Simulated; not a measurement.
# TlI2: a trial structure relaxed

Where does TlI2 go from the start given, CaC2 type (I4/mmm, No. 139)?

Computed with an electronic-structure code (DFT r2SCAN, scalar-relativistic, plane waves, PAW, unless a step's input says otherwise).

## (1) Starting point

The structure is tetragonal, space group I4/mmm (No. 139). Conventional cell: a = 5.272 Å, b = 5.272 Å, c = 8.647 Å, α = 90.00°, β = 90.00°, γ = 90.00°. Around Tl (site symmetry 4/mmm) lie 10 I at 3.52 to 3.81 Å. I (site symmetry 4mm) has 1 I at 1.61 Å as nearest neighbours.

Coordinates:

```xyz
3
Lattice="-2.6360 2.6360 4.3233 2.6360 -2.6360 4.3233 2.6360 2.6360 -4.3233" Properties=species:S:1:pos:R:3 pbc="T T T"
Tl    0.0000    0.0000    0.0000
I     0.0000    0.0000    5.1274
I     0.0000    0.0000    3.5191
```

## (2) Probe: one point at the start

input.yaml reads:

```yaml
crystal:
  lattice:
    - [-2.6359799095, 2.6359799095, 4.3232781035]
    - [2.6359799095, -2.6359799095, 4.3232781035]
    - [2.6359799095, 2.6359799095, -4.3232781035]
  atoms:
    - { symbol: Tl, position: [0.0, 0.0, 0.0] }
    - { symbol: I, position: [0.593, 0.593, 0.0] }
    - { symbol: I, position: [0.407, 0.407, 0.0] }
basis:
  ecutwfc: 500
kpoints:
  mp_grid: { grid: [6, 6, 6] }
hamiltonian:
  xc: r2scan
scf:
  occupations: { method: gaussian, width: 0.1 }
  lower_state_search: "off"
output:
  forces: true
  stress: true
  eigenvalues: true
```

The run is started by

```
$ dft run input.yaml --threads 1 --pin off --max-ram 2560MiB --backend cpu --events-out ev --progress --plain --runs-dir out
```

What it wrote (excerpt; [...] marks lines left out):

```text
Warning: RAYON_NUM_THREADS=1 ignored (pool sized by the plan → 1); use --threads N
[...]
Pseudopotentials: kind: paw
Pseudopotential: Tl, paw, valence charge 13, recommended cutoff 500 eV (meta_gga), Tl.paw
Pseudopotential: I, paw, valence charge 17, recommended cutoff 500 eV (meta_gga), I.paw
Functional definition: r2SCAN
[...]
Crystal: 3 atoms, lattice volume = 120.159 Å³
Basis set: ecut = 500 eV, 3079 PW (Γ), exchange–correlation on 180×180×180 points (64 copies of the dense FFT grid, shifted against one another)
Bands: 29, of which v1, the nominal top of the filled ones, is band 24 counted from 1 (23 counted from 0)
Symmetry: 16 space group operations
[...]
SCF iter   8: F=-26478.650318 eV  HF=-26478.650318 eV  |F-HF|=9.99e-9  |Δ(HF+E_count)|=   3.01e-7  Δρ=4.81e-6  dr2=2.16e-8  dr2_τ=7.99e-10  ethr=2.13e-10  ⟨swp⟩=13.8  Hψ=4731  notcnv=0
[...]
SCF converged after 8 iterations
Free energy (F): -26478.650318 eV
[...]
E sigma→0 (E₀):  -26478.648096 eV
Entropy (-TS):   -0.004445 eV (-1.482 meV/atom)
Fermi energy:    7.968386 eV
[...]
--- Forces (eV/Å), atoms counted from 1 ---
  atom   1  Tl     0.00000000     0.00000000     0.00000000
  atom   2  I      0.00000000     0.00000000   125.60260897
  atom   3  I      0.00000000     0.00000000  -125.60260897
[...]
--- Stress (GPa, compression-positive) ---
       -0.905100       0.000000      -0.000000
        0.000000      -0.905100       0.000000
        0.000000       0.000000     270.792804
  P = ⅓ Tr σ = 89.6609 GPa (896.609 kbar)
--- Band table (eV; the first three rows and the last of 30) ---
[...]
```

Wall time 19 s (1 thread of Arm Neoverse V1, shared host); peak memory 0.82 GiB.

Read-out: pressure 89.7 GPa, largest force 125.60 eV/Å, gap on this mesh none (metal). Stress or forces are large, so a loose relaxation on a coarse mesh comes first.

## (3) A loose first relaxation

input.yaml: that of step 2 with these lines changed.

```diff
@@ -22 +22,6 @@
   eigenvalues: true
+relax:
+  adjacent_minimum: "off"
+  f_tol: 0.04
+  max_steps: 70
+  cell: { stress_tol: 0.4 }
```

The run is started by

```
$ dft run input.yaml --threads 1 --pin off --max-ram 2560MiB --backend cpu --events-out ev --progress --plain --runs-dir out
```

What it wrote:

```text
Warning: RAYON_NUM_THREADS=1 ignored (pool sized by the plan → 1); use --threads N
Engine: dft, aarch64-unknown-linux-gnu
Pseudopotentials: kind: paw
Pseudopotential: Tl, paw, valence charge 13, recommended cutoff 500 eV (meta_gga), Tl.paw
Pseudopotential: I, paw, valence charge 17, recommended cutoff 500 eV (meta_gga), I.paw
Functional definition: r2SCAN
  parameter k0 = 0.174
  parameter k1 = 0.065
  parameter a1 = 4.9479
  exchange = r2scan_x(k0 = k0, k1 = k1, a1 = a1)
  correlation = r2scan_c
Crystal: 3 atoms, lattice volume = 120.159 Å³
Basis set: ecut = 500 eV, 3079 PW (Γ), exchange–correlation on 180×180×180 points (64 copies of the dense FFT grid, shifted against one another)
Bands: 29, of which v1, the nominal top of the filled ones, is band 24 counted from 1 (23 counted from 0)
Symmetry: 16 space group operations
Space group: I4/mmm (ITA 139), of the structure as read, at distance tolerance 4.9e-5 Å
k-points: 30 of 216
Non-local potential: Tl, projectors of the file, l = 0: 2, l = 1: 2, l = 2: 2, l = 3: 1
Non-local potential: I, projectors of the file, l = 0: 2, l = 1: 2, l = 2: 2, l = 3: 2
PAW form: soft (Blöchl's): semilocal exchange-correlation on the pseudo side does not see the compensation charge
PAW frozen core: Tl, regenerated for the run's functional (the file was generated under x = pbe(κ = 0.804, μ = 0.2195149727645171), c = pbe(β = 0.06672455060314922))
PAW frozen core: I, regenerated for the run's functional (the file was generated under x = pbe(κ = 0.804, μ = 0.2195149727645171), c = pbe(β = 0.06672455060314922))
PAW one-centre angular grid: Tl, 590 points (default); XC on 160 Gauss nodes
PAW one-centre angular grid: I, 590 points (default); XC on 160 Gauss nodes
Initial density: superposition of atomic densities (neutral atoms: chi_scale 0, normalization atom), corrected by the library's trained network
Initial wavefunctions: pseudopotential atomic-orbital guess
Functional: x = r2scan, c = r2scan; τ floored in thin density (d = 2e-4 eV/Å³)
SCF iter   1: F=-26478.218101 eV  HF=-26478.730645 eV  |F-HF|=5.13e-1  |Δ(HF+E_count)|=         —  Δρ=2.20e-2  dr2=1.01e0  dr2_τ=2.86e-1  ethr=1.77e-3  ⟨swp⟩=9.2  Hψ=5648  notcnv=0
preconditioner: auto → Resta (q_TF=auto, 2.333 Å⁻¹)  ε∞=2.9  [insulator: Δε(μ)=0.188 eV  Ē_g=12.220 eV  σ=0.100 eV  W_gap=0.74  n_scr=22 (ndim 8)  ℏωp=16.9 eV  f_vac=0.136  D(μ)=0.92/eV (n_scr^D=0)  ε∞_Penn≈2.9]
SCF iter   2: F=-26478.583451 eV  HF=-26478.642046 eV  |F-HF|=5.86e-2  |Δ(HF+E_count)|=   8.86e-2  Δρ=1.03e-2  dr2=2.35e-1  dr2_τ=2.96e-3  ethr=1.77e-3  ⟨swp⟩=3.3  Hψ=1913  notcnv=0  defer=29
SCF iter   3: F=-26478.647256 eV  HF=-26478.645802 eV  |F-HF|=1.45e-3  |Δ(HF+E_count)|=   3.76e-3  Δρ=3.16e-3  dr2=1.94e-2  dr2_τ=4.81e-4  ethr=5.00e-4  ⟨swp⟩=3.1  Hψ=1641  notcnv=0  defer=29
SCF iter   4: F=-26478.650058 eV  HF=-26478.649623 eV  |F-HF|=4.35e-4  |Δ(HF+E_count)|=   3.82e-3  Δρ=7.80e-4  dr2=1.22e-3  dr2_τ=2.26e-5  ethr=4.13e-5  ⟨swp⟩=2.1  Hψ=1760  notcnv=0  defer=31
SCF iter   5: F=-26478.650262 eV  HF=-26478.650245 eV  |F-HF|=1.65e-5  |Δ(HF+E_count)|=   6.22e-4  Δρ=2.32e-4  dr2=6.78e-5  dr2_τ=1.65e-6  ethr=2.60e-6  ⟨swp⟩=2.2  Hψ=1368  notcnv=0  defer=31
SCF iter   6: F=-26478.650316 eV  HF=-26478.650319 eV  |F-HF|=3.92e-6  |Δ(HF+E_count)|=   7.43e-5  Δρ=8.56e-5  dr2=5.86e-6  dr2_τ=5.78e-7  ethr=1.44e-7  ⟨swp⟩=2.2  Hψ=1568  notcnv=0  defer=31
SCF iter   7: F=-26478.650318 eV  HF=-26478.650318 eV  |F-HF|=2.58e-7  |Δ(HF+E_count)|=   1.70e-6  Δρ=1.69e-5  dr2=3.01e-7  dr2_τ=1.02e-8  ethr=1.25e-8  ⟨swp⟩=2.3  Hψ=1633  notcnv=0  defer=31
SCF iter   8: F=-26478.650318 eV  HF=-26478.650318 eV  |F-HF|=9.99e-9  |Δ(HF+E_count)|=   3.01e-7  Δρ=4.81e-6  dr2=2.16e-8  dr2_τ=7.99e-10  ethr=2.13e-10  ⟨swp⟩=13.8  Hψ=4731  notcnv=0
SCF 1 converged in 8 iterations: F = -26478.650318 eV  dr2 = 2.16e-8
relax step   1: F+E_penalty+E_count = -26478.65031810 eV  Δ(F+E_penalty+E_count) = +0.000e0 eV  max|allowed force component| = 1.256e2 eV/Å  Δτ_max = 0.0000 Å  P = +89.661 GPa  Ω = 120.159 Å³  (8 SCF iters, dr2 threshold 1.00e-7 eV, accepted)
Crystal: 3 atoms, lattice volume = 121.706 Å³
Basis set: ecut = 500 eV, 3119 PW (Γ), exchange–correlation on 180×180×180 points (64 copies of the dense FFT grid, shifted against one another)
Initial density: handed on by an earlier stage of this run
Initial wavefunctions: those handed on with the density
iter 1 solved again at ethr=7.25e-4 eV; its pass at ethr=3.10e-3 eV (dr2=3.41e-1 eV) is discarded
SCF iter   1: F=-26506.549469 eV  HF=-26506.154686 eV  |F-HF|=3.95e-1  |Δ(HF+E_count)|=         —  Δρ=2.64e-2  dr2=3.39e-1  dr2_τ=1.06e0  ethr=7.25e-4  ⟨swp⟩=1.4  Hψ=6425  notcnv=0
preconditioner: auto → LDOS  [metal: Δε(μ)=0.016 eV  Ē_g=11.917 eV  σ=0.100 eV  W_gap=0.09  n_scr=22 (ndim 8)  ℏωp=16.8 eV  f_vac=0.065  D(μ)=2.69/eV (n_scr^D=14)  β→1.0]
SCF iter   2: F=-26506.692108 eV  HF=-26506.693125 eV  |F-HF|=1.02e-3  |Δ(HF+E_count)|=   5.38e-1  Δρ=6.49e-3  dr2=2.67e-2  dr2_τ=1.02e-3  ethr=7.21e-4  ⟨swp⟩=3.2  Hψ=2016  notcnv=0
SCF iter   3: F=-26506.695458 eV  HF=-26506.695455 eV  |F-HF|=2.81e-6  |Δ(HF+E_count)|=   2.33e-3  Δρ=1.98e-3  dr2=3.03e-3  dr2_τ=8.70e-5  ethr=5.68e-5  ⟨swp⟩=2.0  Hψ=2046  notcnv=0  defer=22
SCF iter   4: F=-26506.695698 eV  HF=-26506.697246 eV  |F-HF|=1.55e-3  |Δ(HF+E_count)|=   1.79e-3  Δρ=1.32e-3  dr2=1.86e-3  dr2_τ=5.05e-5  ethr=6.44e-6  ⟨swp⟩=2.2  Hψ=1689  notcnv=0  defer=22
SCF iter   5: F=-26506.696590 eV  HF=-26506.696548 eV  |F-HF|=4.24e-5  |Δ(HF+E_count)|=   6.98e-4  Δρ=2.16e-4  dr2=8.26e-5  dr2_τ=1.96e-6  ethr=3.96e-6  ⟨swp⟩=2.0  Hψ=1682  notcnv=0  defer=22
SCF iter   6: F=-26506.696652 eV  HF=-26506.696655 eV  |F-HF|=2.83e-6  |Δ(HF+E_count)|=   1.07e-4  Δρ=1.05e-4  dr2=2.23e-5  dr2_τ=3.68e-7  ethr=1.76e-7  ⟨swp⟩=2.1  Hψ=1566  notcnv=0  defer=22
SCF iter   7: F=-26506.696662 eV  HF=-26506.696662 eV  |F-HF|=1.14e-7  |Δ(HF+E_count)|=   7.21e-6  Δρ=3.23e-5  dr2=1.48e-6  dr2_τ=2.99e-8  ethr=4.74e-8  ⟨swp⟩=3.2  Hψ=1898  notcnv=0  defer=22
SCF iter   8: F=-26506.696662 eV  HF=-26506.696662 eV  |F-HF|=6.21e-8  |Δ(HF+E_count)|=   5.33e-7  Δρ=1.05e-5  dr2=2.87e-7  dr2_τ=4.54e-9  ethr=6.38e-10  ⟨swp⟩=11.1  Hψ=4550  notcnv=0
SCF 2 converged in 8 iterations: F = -26506.696662 eV  dr2 = 2.87e-7
relax step   2: F+E_penalty+E_count = -26506.69666242 eV  Δ(F+E_penalty+E_count) = -2.805e1 eV  max|allowed force component| = 2.997e1 eV/Å  Δτ_max = 0.1950 Å  P = +26.978 GPa  Ω = 121.706 Å³  energy of the carried Pulay correction = -4.739e-4 eV  (8 SCF iters, dr2 threshold 3.00e-7 eV, accepted)
Crystal: 3 atoms, lattice volume = 127.152 Å³
Basis set: ecut = 500 eV, 3257 PW (Γ), exchange–correlation on 180×180×180 points (64 copies of the dense FFT grid, shifted against one another)
iter 1 solved again at ethr=1.84e-4 eV; its pass at ethr=3.10e-3 eV (dr2=8.65e-2 eV) is discarded
SCF iter   1: F=-26510.425130 eV  HF=-26510.308733 eV  |F-HF|=1.16e-1  |Δ(HF+E_count)|=         —  Δρ=6.36e-3  dr2=8.85e-2  dr2_τ=9.28e-2  ethr=1.84e-4  ⟨swp⟩=1.7  Hψ=5801  notcnv=0
preconditioner: auto → LDOS  [metal: Δε(μ)=0.008 eV  Ē_g=11.676 eV  σ=0.100 eV  W_gap=0.05  n_scr=22 (ndim 8)  ℏωp=16.5 eV  f_vac=0.087  D(μ)=4.04/eV (n_scr^D=34)  β→1.0]
SCF iter   2: F=-26510.452181 eV  HF=-26510.459831 eV  |F-HF|=7.65e-3  |Δ(HF+E_count)|=   1.51e-1  Δρ=3.23e-3  dr2=2.88e-2  dr2_τ=2.32e-4  ethr=1.84e-4  ⟨swp⟩=2.5  Hψ=1593  notcnv=0
SCF iter   3: F=-26510.458251 eV  HF=-26510.462351 eV  |F-HF|=4.10e-3  |Δ(HF+E_count)|=   2.52e-3  Δρ=2.20e-3  dr2=7.11e-3  dr2_τ=1.61e-4  ethr=6.13e-5  ⟨swp⟩=2.0  Hψ=1819  notcnv=0  defer=3
SCF iter   4: F=-26510.460241 eV  HF=-26510.461757 eV  |F-HF|=1.52e-3  |Δ(HF+E_count)|=   5.93e-4  Δρ=1.27e-3  dr2=2.55e-3  dr2_τ=6.27e-5  ethr=1.51e-5  ⟨swp⟩=2.0  Hψ=1803  notcnv=0  defer=3
SCF iter   5: F=-26510.461303 eV  HF=-26510.461389 eV  |F-HF|=8.60e-5  |Δ(HF+E_count)|=   3.68e-4  Δρ=3.57e-4  dr2=3.89e-4  dr2_τ=3.56e-6  ethr=5.42e-6  ⟨swp⟩=2.0  Hψ=1746  notcnv=0  defer=3
SCF iter   6: F=-26510.461454 eV  HF=-26510.461445 eV  |F-HF|=8.63e-6  |Δ(HF+E_count)|=   5.64e-5  Δρ=1.28e-4  dr2=4.60e-5  dr2_τ=9.02e-7  ethr=8.27e-7  ⟨swp⟩=2.0  Hψ=1401  notcnv=0  defer=3
SCF iter   7: F=-26510.461511 eV  HF=-26510.461510 eV  |F-HF|=5.66e-7  |Δ(HF+E_count)|=   6.49e-5  Δρ=4.39e-5  dr2=3.60e-6  dr2_τ=1.71e-7  ethr=9.79e-8  ⟨swp⟩=2.1  Hψ=1270  notcnv=0  defer=3
SCF iter   8: F=-26510.461512 eV  HF=-26510.461512 eV  |F-HF|=4.98e-7  |Δ(HF+E_count)|=   2.07e-6  Δρ=2.66e-5  dr2=8.14e-7  dr2_τ=1.14e-7  ethr=7.67e-9  ⟨swp⟩=2.2  Hψ=1271  notcnv=0  defer=3
SCF iter   9: F=-26510.461512 eV  HF=-26510.461512 eV  |F-HF|=3.36e-8  |Δ(HF+E_count)|=   2.07e-7  Δρ=4.60e-6  dr2=2.57e-8  dr2_τ=1.02e-9  ethr=6.38e-10  ⟨swp⟩=9.5  Hψ=4266  notcnv=0
SCF 3 converged in 9 iterations: F = -26510.461512 eV  dr2 = 2.57e-8
relax step   3: F+E_penalty+E_count = -26510.46151225 eV  Δ(F+E_penalty+E_count) = -3.765e0 eV  max|allowed force component| = 1.784e1 eV/Å  Δτ_max = 0.0300 Å  P = +15.860 GPa  Ω = 127.152 Å³  energy of the carried Pulay correction = -2.096e-3 eV  (9 SCF iters, dr2 threshold 3.00e-7 eV, accepted)
[... from here on, the SCF cycles and remarks between the steps are left out ...]
relax step   4: F+E_penalty+E_count = -26513.57843057 eV  Δ(F+E_penalty+E_count) = -3.117e0 eV  max|allowed force component| = 8.050e0 eV/Å  Δτ_max = 0.0718 Å  P = +6.692 GPa  Ω = 132.293 Å³  energy of the carried Pulay correction = -3.563e-3 eV  (8 SCF iters, dr2 threshold 3.00e-7 eV, accepted)
relax step   5: F+E_penalty+E_count = -26514.78978379 eV  Δ(F+E_penalty+E_count) = -1.211e0 eV  max|allowed force component| = 3.622e0 eV/Å  Δτ_max = 0.0698 Å  P = +2.342 GPa  Ω = 134.940 Å³  energy of the carried Pulay correction = -4.296e-3 eV  (7 SCF iters, dr2 threshold 3.00e-7 eV, accepted)
relax step   6: F+E_penalty+E_count = -26515.24341374 eV  Δ(F+E_penalty+E_count) = -4.536e-1 eV  max|allowed force component| = 1.570e0 eV/Å  Δτ_max = 0.0630 Å  P = +0.373 GPa  Ω = 135.107 Å³  energy of the carried Pulay correction = -4.341e-3 eV  (6 SCF iters, dr2 threshold 3.00e-7 eV, accepted)
relax step   7: F+E_penalty+E_count = -26515.39802535 eV  Δ(F+E_penalty+E_count) = -1.546e-1 eV  max|allowed force component| = 5.961e-1 eV/Å  Δτ_max = 0.0525 Å  P = -0.439 GPa  Ω = 133.419 Å³  energy of the carried Pulay correction = -3.877e-3 eV  (6 SCF iters, dr2 threshold 3.00e-7 eV, accepted)
relax step   8: F+E_penalty+E_count = -26515.46604132 eV  Δ(F+E_penalty+E_count) = -6.802e-2 eV  max|allowed force component| = 1.383e-1 eV/Å  Δτ_max = 0.0646 Å  P = +0.320 GPa  Ω = 122.048 Å³  energy of the carried Pulay correction = -5.780e-4 eV  (7 SCF iters, dr2 threshold 3.00e-7 eV, accepted)
relax step   9: F+E_penalty+E_count = -26515.46868767 eV  Δ(F+E_penalty+E_count) = -2.646e-3 eV  max|allowed force component| = 7.338e-2 eV/Å  Δτ_max = 0.0062 Å  P = +0.119 GPa  Ω = 123.327 Å³  energy of the carried Pulay correction = -9.644e-4 eV  (5 SCF iters, dr2 threshold 3.00e-7 eV, accepted)
relax step  10: F+E_penalty+E_count = -26515.47097179 eV  Δ(F+E_penalty+E_count) = -2.284e-3 eV  max|allowed force component| = 1.214e-2 eV/Å  Δτ_max = 0.0158 Å  P = -0.021 GPa  Ω = 124.576 Å³  energy of the carried Pulay correction = -1.338e-3 eV  (5 SCF iters, dr2 threshold 3.00e-7 eV, accepted)
Initial wavefunctions: pseudopotential atomic-orbital guess (no wavefunctions were taken with the density)
iter 1 solved again at ethr=2.40e-7 eV; its pass at ethr=3.10e-3 eV (dr2=1.13e-4 eV) is discarded
SCF iter   1: F=-26515.472212 eV  HF=-26515.470187 eV  |F-HF|=2.02e-3  |Δ(HF+E_count)|=         —  Δρ=4.55e-4  dr2=7.84e-6  dr2_τ=1.23e-5  ethr=2.40e-7  ⟨swp⟩=3.3  Hψ=6689  notcnv=0
preconditioner: auto → LDOS  [metal: Δε(μ)=0.106 eV  Ē_g=12.057 eV  σ=0.100 eV  W_gap=0.44  n_scr=30 (ndim 8)  ℏωp=17.3 eV  f_vac=0.077  D(μ)=1.92/eV (n_scr^D=10)  β→1.0]
SCF iter   2: F=-26515.472214 eV  HF=-26515.472214 eV  |F-HF|=7.05e-8  |Δ(HF+E_count)|=   2.03e-3  Δρ=2.25e-5  dr2=3.39e-7  dr2_τ=3.88e-8  ethr=1.67e-8  ⟨swp⟩=2.1  Hψ=1706  notcnv=0
SCF iter   3: F=-26515.472255 eV  HF=-26515.472255 eV  |F-HF|=4.28e-8  |Δ(HF+E_count)|=   4.07e-5  Δρ=7.69e-6  dr2=7.31e-8  dr2_τ=6.41e-9  ethr=7.21e-10  ⟨swp⟩=2.1  Hψ=1585  notcnv=0
SCF iter   4: F=-26515.472255 eV  HF=-26515.472255 eV  |F-HF|=2.64e-9  |Δ(HF+E_count)|=   9.78e-9  Δρ=1.51e-6  dr2=2.07e-9  dr2_τ=2.68e-10  ethr=1.56e-10  ⟨swp⟩=2.0  Hψ=1578  notcnv=0
SCF iter   5: F=-26515.472255 eV  HF=-26515.472255 eV  |F-HF|=5.46e-11  |Δ(HF+E_count)|=   3.39e-9  Δρ=6.22e-7  dr2=3.96e-10  dr2_τ=3.87e-11  ethr=4.09e-12  ⟨swp⟩=7.2  Hψ=3873  notcnv=0
SCF 11 converged in 5 iterations: F = -26515.472255 eV  dr2 = 3.96e-10
relax step  11: F+E_penalty+E_count = -26515.47225478 eV  Δ(F+E_penalty+E_count) = -1.283e-3 eV  max|allowed force component| = 1.211e-2 eV/Å  Δτ_max = 0.0000 Å  P = -0.051 GPa  Ω = 124.576 Å³  stress off target by 2.56e-1 GPa  SCF on the basis re-selected at this cell (its energy is not comparable with the rows above)  (5 SCF iters)
basis re-selected at this cell: Δ(F+E_penalty+E_count) = -1.283e-3 eV, ΔP = -0.030 GPa vs the last step (what re-selecting the basis moved, of the pressure what is left beyond the Pulay correction that the steps carried, after the strain that the cell walked since its last selection, with what the two solves' SCF thresholds leave and, on support functions, any second-order correction that the steps lacked; it is no measure of the basis error at this ecutwfc). This SCF's stress stands 2.56e-1 GPa from its target on what of the cell is left free (relax.cell.stress_tol is 4.00e-1 GPa) and its largest allowed force component is 1.21e-2 eV/Å (relax.f_tol is 4.00e-2 eV/Å): within both
SCF converged after 5 iterations
Free energy (F): -26515.472255 eV
Harris-Foulkes:  -26515.472255 eV  (|F-HF|=5.46e-11)
Internal energy: -26515.462672 eV  (E = F + TS)
E sigma→0 (E₀):  -26515.467463 eV
Entropy (-TS):   -0.009583 eV (-3.194 meV/atom)
Fermi energy:    5.232034 eV
--- Per-component energies (eV) ---
  E_band       = -858.090992
  E_kinetic    = 708.615003
  E_local      = -5129.819581  (includes V_loc(G=0)·N_el)
  E_nonlocal   = 135.287652
  E_hartree    = 2481.163458
  E_xc         = -459.598892
  E_vxc        = -434.831517  (∫ρ·V_xc dr)
  E_paw        = -19865.431786  (= ΣΔE_a)
  E_vpaw       = -1128.219865  (= ΣTr[D̂ρ^β])
  E_aug_tail   = -0.000043  (compensation charges beyond the density's cutoff)
  E_vtau       = 28.550182  (kinetic-family band-sum trace: ∫τ·v_τ [+ j·A + Jᵃ·Aᵃ] dr)
  E_ewald      = -4386.864350
  E_core_change = 1.185867  (= ΣΔE_core)
  E_smearing   = -0.009583  (= −TS)
  E_closure    = 0.000000  (closes the sum)
  Σ components = -26515.472255   (vs F -26515.472255, Δ=0.00e0)
--- Forces (eV/Å), atoms counted from 1 ---
  atom   1  Tl     0.00000000     0.00000000    -0.00000000
  atom   2  I      0.00000000     0.00000000    -0.01211375
  atom   3  I      0.00000000    -0.00000000     0.01211375
  max |Σ_I F_I| component: 6.94e-18 eV/Å
--- Stress (GPa, compression-positive) ---
        0.051448       0.000000       0.000000
        0.000000       0.051448       0.000000
        0.000000       0.000000      -0.256001
  P = ⅓ Tr σ = -0.0510 GPa (-0.510 kbar)
--- Band table (eV; the first three rows and the last of 30) ---
  k-point 0: bands = ["-40.3497", "-40.3260", "-40.2770", "-40.2770", "-40.2717", "-40.2717", "-40.0860", "-40.0842", "-40.0841", "-40.0841", "-7.9646", "-6.3119", "-6.1505", "-6.1332", "-6.1223", "-6.0958", "-6.0958", "0.3446", "1.7234", "3.3661", "3.3661", "3.6872", "3.6872", "4.0338", "9.1806", "9.1806", "10.9218", "11.1157", "11.4990"]
  k-point 1: bands = ["-40.3497", "-40.3260", "-40.2772", "-40.2770", "-40.2717", "-40.2715", "-40.0859", "-40.0843", "-40.0842", "-40.0841", "-7.8786", "-6.4187", "-6.1453", "-6.1374", "-6.1098", "-6.0974", "-6.0620", "0.0510", "1.8852", "3.1676", "3.3115", "3.5724", "3.6629", "4.5671", "8.3161", "8.8447", "10.8979", "11.8763", "12.7036"]
  k-point 2: bands = ["-40.3497", "-40.3259", "-40.2775", "-40.2770", "-40.2717", "-40.2712", "-40.0855", "-40.0847", "-40.0843", "-40.0840", "-7.7150", "-6.5571", "-6.1398", "-6.1344", "-6.1007", "-6.0719", "-6.0666", "-0.2030", "2.2124", "2.5813", "2.8242", "3.3331", "3.7310", "5.0286", "8.6923", "9.0585", "10.8647", "12.3542", "13.3601"]
  k-point 29: bands = ["-40.3499", "-40.3258", "-40.2776", "-40.2776", "-40.2710", "-40.2710", "-40.0856", "-40.0847", "-40.0846", "-40.0837", "-7.4491", "-7.0209", "-6.1512", "-6.1326", "-6.0897", "-6.0897", "-6.0242", "-0.6748", "2.4342", "2.4342", "3.3836", "4.5139", "4.8540", "4.8540", "9.8222", "9.9561", "10.2437", "10.2437", "13.1958"]
--- Relaxed structure (10 steps of the walk, 10 accepted, 1 SCFs on fresh bases) ---
  F+E_penalty+E_count = -26515.47225478 eV   max|allowed force component| = 1.211e-2 eV/Å   (the final SCF, on the basis selected at the relaxed cell)
  cell:  # Å, volume = 124.5757 Å³
    - [-2.520687533694192, 2.520687533694192, 4.901570093846785]
    - [2.520687533694192, -2.520687533694192, 4.901570093846785]
    - [2.520687533694192, 2.520687533694192, -4.901570093846785]
  atoms:
    - { symbol: Tl, position: [-2.0731347243096697e-18, -2.07313472430967e-18, -2.8852972526146625e-34] }
    - { symbol: I, position: [0.6587617424556642, 0.6587617424556642, 1.5155930387264665e-34] }
    - { symbol: I, position: [0.3412382575443355, 0.3412382575443355, 1.1185586756356713e-34] }
```

Wall time 3.3 min (1 thread of Arm Neoverse V1, shared host); peak memory 0.86 GiB.

The steps of the relaxation:

```csv
step,energy from step 1 (eV/cell),largest force component (eV/Å),pressure (GPa),volume (Å³)
1,0.0000,125.6026,89.66,120.16
2,-28.0463,29.9683,26.98,121.71
3,-31.8112,17.8442,15.86,127.15
4,-34.9281,8.0501,6.69,132.29
5,-36.1395,3.6225,2.34,134.94
6,-36.5931,1.5698,0.37,135.11
7,-36.7477,0.5961,-0.44,133.42
8,-36.8157,0.1383,0.32,122.05
9,-36.8184,0.0734,0.12,123.33
10,-36.8207,0.0121,-0.02,124.58
11,-36.8219,0.0121,-0.05,124.58
```

Step 1 is the start. Step 11 repeats the geometry before it on a plane-wave basis chosen anew for that cell, so its energy need not be comparable with the rows above.

Lengths and angles in the start's conventional setting:

|  | before | after | change |
| --- | --- | --- | --- |
| a (Å) | 5.272 | 5.041 | -4.4 % |
| b (Å) | 5.272 | 5.041 | -4.4 % |
| c (Å) | 8.647 | 9.803 | +13.4 % |
| volume (Å³/atom) | 40.05 | 41.53 | +3.7 % |
| shortest distance (Å) | 1.608 | 3.113 | +93.5 % |
| space group (0.01 Å) | I4/mmm | I4/mmm | same |

Forces and stress were held to the start's 16 operations: a distortion of lower symmetry was not tested.

(Part 1 of 3 ends here.)
